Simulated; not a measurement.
# [BF4]-: inputs that go wrong

Aim: try 2 inputs for [BF4]- as typed, read how each ends, and find what has to change.

Method: the settings change from run to run; program: unnamed code, Gaussian basis.

## 1. The relaxed structure

An earlier PBE-D4/def2-SVPD relaxation fixed the geometry.

5 atoms, charge -1, spin multiplicity 1.

Atoms are counted from 1 here; the program's logs count them from 0.

Bond lengths: B1–F2 1.425 Å, B1–F3 1.425 Å, B1–F4 1.425 Å, B1–F5 1.425 Å. Angles: F2–B1–F3 109.5°, F2–B1–F4 109.5°, F2–B1–F5 109.5°, F3–B1–F4 109.5°, F3–B1–F5 109.5°, F4–B1–F5 109.5°.

## 2. Try 1

The input, in.yaml:

```yaml
crystal:
  periodic: [false, false, false]
  atoms:
    - {symbol: B, position_ang: [-0.051783, 0.011381, -0.073166]}
    - {symbol: F, position_ang: [0.047722, -0.090363, 1.441141]}
    - {symbol: F, position_ang: [1.316014, -0.041376, -0.558190]}
    - {symbol: F, position_ang: [-0.696726, 1.147949, -0.467851]}
    - {symbol: F, position_ang: [-0.676901, -1.131287, -0.500366]}
basis:
  gaussian: {orbitals: "6-311G**", nuclear_model: gaussian}
total_charge: -1
hamiltonian: {xc: {name: r2SCAN50}}
```

Launch:

```sh
> dft run in.yaml --threads 4 --pin off --events-out ev --progress --plain --max-ram 3916MiB
```

Standard output:

```text
Error: <dir> can't be read: No such file or directory (os error 2)
```

Run time: 0.05 s. Hardware: 4 threads of Intel Xeon Platinum 8488C, shared host.

**Diagnosis.** The program refused the input before any cycle. Its message: «<dir> can't be read: No such file or directory (os error 2)» The program finds no basis under the name given. Fix: name a listed orbital basis. Its coordinates are also moved off the relaxed structure.

## 3. Try 2

The input, in.yaml:

```yaml
crystal:
  periodic: [true, true, true]
  atoms:
    - {symbol: B, position_ang: [-0.000003, -0.000002, -0.000003]}
    - {symbol: F, position_ang: [0.011185, -0.019112, 1.424808]}
    - {symbol: F, position_ang: [1.339709, 0.011125, -0.485421]}
    - {symbol: F, position_ang: [-0.679441, 1.167375, -0.454061]}
    - {symbol: F, position_ang: [-0.671450, -1.159386, -0.485333]}
basis:
  gaussian: {orbitals: def2-TZVP}
total_charge: -1
magnetization: {spin_polarized: true, initial_magnetization: 2}
hamiltonian: {xc: {name: PBEsol}, dispersion: d3bj}
scf: {omitted_lower_state_checks: [starts]}
```

The command is unchanged.

Standard output:

```text
Error: YAML parse error: error: line 2 column 3: crystal: missing field `lattice` (a structure is typed as `lattice` and `atoms`, a molecule's as `atoms` in Å alone, or read from a run's directory, `checkpoint`)
 --> <input>:2:3
  |
1 | crystal:
2 |   periodic: [true, true, true]
  |   ^ crystal: missing field `lattice` (a structure is typed as `lattice` and `atoms`, a molecule's as `atoms` in Å alone, or read from a run's directory, `checkpoint`)
3 |   atoms:
4 |     - {symbol: B, position_ang: [-0.000003, -0.000002, -0.000003]}
  |
```

Run time: 0.05 s. Hardware: 4 threads of Intel Xeon Platinum 8488C, shared host.

**Diagnosis.** The program refused the input. The molecule is marked periodic without a cell. It also asks for charge -1 and multiplicity 3, another species or state than the molecule above. Cure: set periodic to false, or give a lattice, and set charge and spin to those of the species named.

## 4. Summary

```csv
try,level,ended,cause,time
1,r2SCAN50/6-311G**,refused,the program finds no basis under the name given,0.05 s
2,PBEsol/def2-TZVP,refused,the molecule is marked periodic without a cell,0.05 s
```

**Reading.** 2 refused. A refusal costs next to no computing time.
